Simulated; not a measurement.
What does this script print? It uses an electronic-structure code, Python API.

Script `deck_c2h6bclosi.py`:
```python
# -*- coding: utf-8 -*-
"""Run C2H6BClOSi from an input written out key by key."""

import dft as az

DECK = """
crystal:
  periodic: [false, false, false]
  atoms:
    - { symbol: B, position_ang: [0.0988, -1.3654, 1.0521] }
    - { symbol: C, position_ang: [0.0491, 0.169, 0.4792] }
    - { symbol: C, position_ang: [1.4074, 0.6139, 0.0938] }
    - { symbol: O, position_ang: [2.1462, 0.0482, -0.77] }
    - { symbol: Si, position_ang: [-1.1012, 0.2919, -1.0083] }
    - { symbol: Cl, position_ang: [-1.1809, 2.2988, -1.6581] }
    - { symbol: H, position_ang: [1.0728, -1.9544, 1.0856] }
    - { symbol: H, position_ang: [-0.9173, -1.7836, 1.4252] }
    - { symbol: H, position_ang: [-0.3291, 0.8564, 1.3209] }
    - { symbol: H, position_ang: [1.8925, 1.4569, 0.6451] }
    - { symbol: H, position_ang: [-2.4621, -0.1301, -0.5708] }
    - { symbol: H, position_ang: [-0.5993, -0.5568, -2.0609] }
basis:
  gaussian: { orbitals: def2-SVP }
hamiltonian:
  xc: b3lyp
accuracy: medium
scf:
  lower_state_search: full
"""


def main():
    session = az.Session.from_yaml(DECK)
    r = session.plan(threads=1).execute().report

    print("reference energy %16.6f eV" % r["reference_energy_ev"])
    print("total energy     %16.6f eV" % r["free_energy_ev"])
    print("occupied orbitals outside the frozen core (up, down):", r["n_occupied"], " frozen:", r["n_frozen"], " virtual:", r["n_virtual"])
    symbols = ["B", "C", "C", "O", "Si", "Cl", "H", "H", "H", "H", "H", "H"]
    field = r["mean_field"]
    print("<S^2> =", round(abs(field["state"]["spin_squared"]), 4), " all-electron relativity setting:", field["relativity"])
    print("passes:", field["passes"])
    if "symmetry" in field:
        print("occupied orbitals by irrep:", field["symmetry"]["occupied"])


if __name__ == "__main__":
    main()
```

Running `python deck_c2h6bclosi.py` prints:
```text
reference energy    -25286.388562 eV
total energy        -25286.388562 eV
occupied orbitals outside the frozen core (up, down): [31, 31]  frozen: 0  virtual: [91, 91]
<S^2> = 0.0  all-electron relativity setting: none
passes: {'evaluations': 18, 'products': 12}
occupied orbitals by irrep: [{'A': 31}, {'A': 31}]
```

Reading the output:
- These settings explore the input space; basis and method may be short of convergence.
- The geometry is a force-field or estimated start, not a minimum of this method, and the basis set is short of its limit.
- b3lyp holds the VWN-RPA fit, as in Gaussian; the form of ORCA and Turbomole is b3lyp5.
- Timing: 3.3 s on 1 thread of AMD EPYC 9R14 (Zen 4) (shared host), peak memory 0.3 GiB.

(Lines on the test bed's own set-up are left out of the output.)
